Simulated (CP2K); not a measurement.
**CHBrF2 (bromodifluoromethane): a chain of runs**

We compute a series of 8 runs (PBE/DZVP-MOLOPT-SR-GTH, UPBE/DZVP-MOLOPT-SR-GTH) of CHBrF2. The setting varied is the cutoff. 

The results are computed with CP2K 2026.2.

8 further runs of the same task are left out: 8 set aside as unsound or not needed.

## Step 1: The structure to begin with

CHBrF2: 5 atoms, total charge 0, spin state singlet. SMILES: `FC(F)Br`. The shape is that of a GFN2-xTB optimisation.

Bond lengths: F1–C2 1.329 Å, C2–F3 1.329 Å, C2–Br4 1.951 Å, C2–H5 1.099 Å. Angles: F1–C2–F3 108.2°, F1–C2–Br4 109.4°, F3–C2–Br4 109.4°, F1–C2–H5 110.2°, F3–C2–H5 110.1°, Br4–C2–H5 109.4°.

## Step 2: Energy and forces at PBE/DZVP-MOLOPT-SR-GTH (core potential) (run 1)

File mol.inp:

```
&GLOBAL
  PROJECT_NAME mol
  RUN_TYPE ENERGY_FORCE
  PRINT_LEVEL MEDIUM
&END GLOBAL

&FORCE_EVAL
  METHOD QUICKSTEP
  &DFT
    BASIS_SET_FILE_NAME BASIS_MOLOPT
    POTENTIAL_FILE_NAME GTH_POTENTIALS
    CHARGE 0
    MULTIPLICITY 1
    &QS
      METHOD GPW
      EPS_DEFAULT 1.0E-10
    &END QS
    &MGRID
      CUTOFF 350
      REL_CUTOFF 50
      NGRIDS 4
    &END MGRID
    &POISSON
      PERIODIC NONE
      POISSON_SOLVER WAVELET
    &END POISSON
    &SCF
      SCF_GUESS ATOMIC
      EPS_SCF 1.0E-06
      MAX_SCF 50
      &OT ON
        MINIMIZER DIIS
        PRECONDITIONER FULL_ALL
      &END OT
      &OUTER_SCF
        EPS_SCF 1.0E-06
        MAX_SCF 10
      &END OUTER_SCF
    &END SCF
    &XC
      &XC_FUNCTIONAL
        &GGA_X_PBE
        &END GGA_X_PBE
        &GGA_C_PBE
        &END GGA_C_PBE
      &END XC_FUNCTIONAL
    &END XC
    &PRINT
      &MOMENTS
        PERIODIC F
        REFERENCE COM
        MAX_MOMENT 1
      &END MOMENTS
      &MO_CUBES
        NLUMO 1
        NHOMO -1
        WRITE_CUBE F
      &END MO_CUBES
      &HIRSHFELD OFF
      &END HIRSHFELD
    &END PRINT
  &END DFT
  &SUBSYS
    &CELL
      ABC [angstrom] 9.4 9.4 9.4
      PERIODIC NONE
    &END CELL
    &COORD
      F      5.375435     3.966315     5.741945
      C      5.345745     4.613055     4.580795
      F      5.906585     3.837485     3.658055
      Br     3.493415     4.972095     4.085235
      H      5.893445     5.562515     4.660595
    &END COORD
    &KIND F
      BASIS_SET DZVP-MOLOPT-SR-GTH-q7
      POTENTIAL GTH-PBE-q7
    &END KIND
    &KIND C
      BASIS_SET DZVP-MOLOPT-SR-GTH-q4
      POTENTIAL GTH-PBE-q4
    &END KIND
    &KIND Br
      BASIS_SET DZVP-MOLOPT-SR-GTH-q7
      POTENTIAL GTH-PBE-q7
    &END KIND
    &KIND H
      BASIS_SET DZVP-MOLOPT-SR-GTH-q1
      POTENTIAL GTH-PBE-q1
    &END KIND
  &END SUBSYS
  &PRINT
    &FORCES ON
    &END FORCES
  &END PRINT
&END FORCE_EVAL
```

Started as:

```
$ OMP_NUM_THREADS=2 cp2k.psmp -i mol.inp > mol.out 2>&1
```

What it wrote:

```text
CP2K| version string:                                       CP2K version 2026.2
[...]
 GLOBAL| Method name                                                        CP2K
[...]
 GLOBAL| Run type                                                   ENERGY_FORCE
[...]
 DFT| Spin restricted Kohn-Sham (RKS) calculation                            RKS
 DFT| Multiplicity                                                             1
[...]
 DFT| Charge                                                                   0
[...]
 FUNCTIONAL| GGA_X_PBE:
[...]
 FUNCTIONAL| GGA_C_PBE:
[...]
 QS| Method:                                                                 GPW
[...]
 QS| Density cutoff [a.u.]:                                                175.0
[...]
 QS| Relative density cutoff [a.u.]:                                        25.0
[...]
                             - Atoms:                                          5
[...]
                             - Spherical basis functions:                     57
[...]
 Number of electrons:                                                         26
[...]
     1 OT DIIS     0.15E+00    0.9     0.23272729       -66.0400286688 -6.60E+01
[...]
    23 OT DIIS     0.15E+00    0.5     0.00000081       -68.1742677563 -9.03E-11
  *** SCF run converged in    23 steps ***
[...]
  Overlap energy of the core charge distribution:               0.00000026135421
  Self energy of the core charge distribution:               -171.01563692420035
  Core Hamiltonian energy:                                     47.14470987333618
  Hartree energy:                                              69.71193571340866
  Exchange-correlation energy:                                -14.01527668018019
  Total energy:                                               -68.17426775628148
[...]
                     Mulliken Population Analysis
 #  Atom  Element  Kind  Atomic population                           Net charge
       1     F        1          7.088155                             -0.088155
       2     C        2          3.881189                              0.118811
       3     F        1          7.088525                             -0.088525
       4     Br       3          7.055497                             -0.055497
       5     H        4          0.886634                              0.113366
 # Total charge                             26.000000                  0.000000
[...]
  Dipole moment [Debye]
    X=  0.6745978E+00 Y=  0.1066915E+01 Z=  0.1060914E+00  Total=      1.2667462
[...]
 HOMO - LUMO gap [eV] :    5.872741
 ENERGY| Total FORCE_EVAL ( QS ) energy [hartree]            -68.174267756301532
 FORCES| Atomic forces [hartree/bohr]
 FORCES|   Atom     x               y               z               |f|
 FORCES|      1  1.14975289E-03 -8.99765759E-03  2.55315438E-02   2.70950089E-02
 FORCES|      2  2.51411768E-03  2.36099073E-02 -9.09972712E-04   2.37608199E-02
 FORCES|      3  2.15322582E-02 -2.05116642E-02 -2.14287854E-02   3.66545953E-02
 FORCES|      4 -1.20442566E-02  4.46863182E-03 -3.15557238E-03   1.32283946E-02
 FORCES|      5 -3.32719655E-03 -1.21336982E-04 -7.26625380E-04   3.40777699E-03
 FORCES| Sum     9.82467559E-03 -1.55211965E-03 -6.89411982E-04
 FORCES| Total atomic force                                       9.97038689E-03
[...]
```

Run time: 16 s. Hardware: 2 threads of Intel Xeon 6975P-C (Granite Rapids), shared host; peak memory 0.64 GiB.

## Step 3: The doublet cation: energy and gradient at UPBE/DZVP-MOLOPT-SR-GTH (core potential) (run 2)

File molecule.inp:

```
&FORCE_EVAL
  METHOD QUICKSTEP
  &DFT
    BASIS_SET_FILE_NAME BASIS_MOLOPT
    POTENTIAL_FILE_NAME GTH_POTENTIALS
    CHARGE 1
    MULTIPLICITY 2
    UNRESTRICTED_KOHN_SHAM T
    &QS
      METHOD GPW
      EPS_DEFAULT 1.0E-10
    &END
    &MGRID
      CUTOFF 350
      REL_CUTOFF 50
      NGRIDS 4
    &END
    &POISSON
      PERIODIC NONE
      POISSON_SOLVER WAVELET
    &END
    &SCF
      SCF_GUESS ATOMIC
      EPS_SCF 1.0E-06
      MAX_SCF 50
      &OT
        MINIMIZER CG
        PRECONDITIONER FULL_ALL
      &END
      &OUTER_SCF
        EPS_SCF 1.0E-06
        MAX_SCF 10
      &END
    &END
    &XC
      &XC_FUNCTIONAL
        &GGA_X_PBE
        &END
        &GGA_C_PBE
        &END
      &END
    &END
    &PRINT
      &MOMENTS
        PERIODIC F
        REFERENCE COM
        MAX_MOMENT 1
      &END
      &MO_CUBES
        NLUMO 3
        NHOMO -1
        WRITE_CUBE F
      &END
      &HIRSHFELD OFF
      &END
    &END
  &END
  &SUBSYS
    &CELL
      ABC 9.4 9.4 9.4
      PERIODIC NONE
    &END
    &COORD
      F      5.375435     3.966315     5.741945
      C      5.345745     4.613055     4.580795
      F      5.906585     3.837485     3.658055
      Br     3.493415     4.972095     4.085235
      H      5.893445     5.562515     4.660595
    &END
    &KIND F
      BASIS_SET DZVP-MOLOPT-SR-GTH-q7
      POTENTIAL GTH-PBE-q7
    &END
    &KIND C
      BASIS_SET DZVP-MOLOPT-SR-GTH-q4
      POTENTIAL GTH-PBE-q4
    &END
    &KIND Br
      BASIS_SET DZVP-MOLOPT-SR-GTH-q7
      POTENTIAL GTH-PBE-q7
    &END
    &KIND H
      BASIS_SET DZVP-MOLOPT-SR-GTH-q1
      POTENTIAL GTH-PBE-q1
    &END
  &END
  &PRINT
    &FORCES ON
    &END
  &END
&END

&GLOBAL
  PROJECT_NAME molecule
  RUN_TYPE ENERGY_FORCE
  PRINT_LEVEL MEDIUM
&END
```

Started as:

```
$ OMP_NUM_THREADS=2 cp2k.psmp molecule.inp > molecule.out
```

What it wrote:

```text
CP2K| version string:                                       CP2K version 2026.2
[...]
 GLOBAL| Method name                                                        CP2K
[...]
 GLOBAL| Run type                                                   ENERGY_FORCE
[...]
 DFT| Spin unrestricted (spin-polarized) Kohn-Sham calculation               UKS
 DFT| Multiplicity                                                             2
[...]
 DFT| Charge                                                                   1
[...]
 FUNCTIONAL| GGA_X_PBE:
[...]
 FUNCTIONAL| GGA_C_PBE:
[...]
 QS| Method:                                                                 GPW
[...]
 QS| Density cutoff [a.u.]:                                                175.0
[...]
 QS| Relative density cutoff [a.u.]:                                        25.0
[...]
                             - Atoms:                                          5
[...]
                             - Spherical basis functions:                     57
[...]
 Number of electrons:                                                         13
[...]
     1 OT CG       0.15E+00    1.2     0.11882585       -65.6193570934 -6.56E+01
[...]
    16 OT CG       0.56E+00    1.0     0.00000092       -67.7619205771 -1.01E-09
  *** SCF run converged in    16 steps ***
[...]
  Overlap energy of the core charge distribution:               0.00000026135421
  Self energy of the core charge distribution:               -171.01563692420035
  Core Hamiltonian energy:                                     46.72994720170306
  Hartree energy:                                              70.19511348385868
  Exchange-correlation energy:                                -13.67134459982559
  Total energy:                                               -67.76192057710999
[...]
                     Mulliken Population Analysis
 #  Atom  Element  Kind  Atomic population (alpha,beta) Net charge  Spin moment
       1     F        1         3.519039     3.466818     0.014143     0.052221
       2     C        2         1.910552     1.936317     0.153131    -0.025765
       3     F        1         3.516651     3.464849     0.018500     0.051802
       4     Br       3         3.625559     2.709158     0.665284     0.916401
       5     H        4         0.428199     0.422858     0.148942     0.005341
 # Total charge and spin       13.000000    12.000000     1.000000     1.000000
[...]
  Dipole moment [Debye]
    X= -0.3642447E+00 Y=  0.1836843E+01 Z= -0.2038846E+00  Total=      1.8836756
[...]
 HOMO - LUMO gap [eV] :    0.191973
 ENERGY| Total FORCE_EVAL ( QS ) energy [hartree]            -67.761920577463613
 FORCES| Atomic forces [hartree/bohr]
 FORCES|   Atom     x               y               z               |f|
 FORCES|      1 -1.39138119E-02  1.39365265E-03  9.91146782E-03   1.71398257E-02
 FORCES|      2  5.88628298E-02 -5.84640126E-03  1.40744991E-02   6.08038211E-02
 FORCES|      3  2.05533273E-03 -7.34715351E-03 -1.45343423E-02   1.64149981E-02
 FORCES|      4 -3.29004198E-02  3.20403397E-03 -7.82377124E-03   3.39693222E-02
 FORCES|      5 -5.83135647E-03  6.82644730E-03 -2.45558533E-03   9.30779245E-03
 FORCES| Sum     8.27257432E-03 -1.76942084E-03 -8.27731891E-04
 FORCES| Total atomic force                                       8.50008683E-03
[...]
```

Run time: 1.8 min. Hardware: 2 threads of Intel Xeon 6975P-C (Granite Rapids), shared host; peak memory 0.78 GiB.

(Part 1 of 2 ends here.)
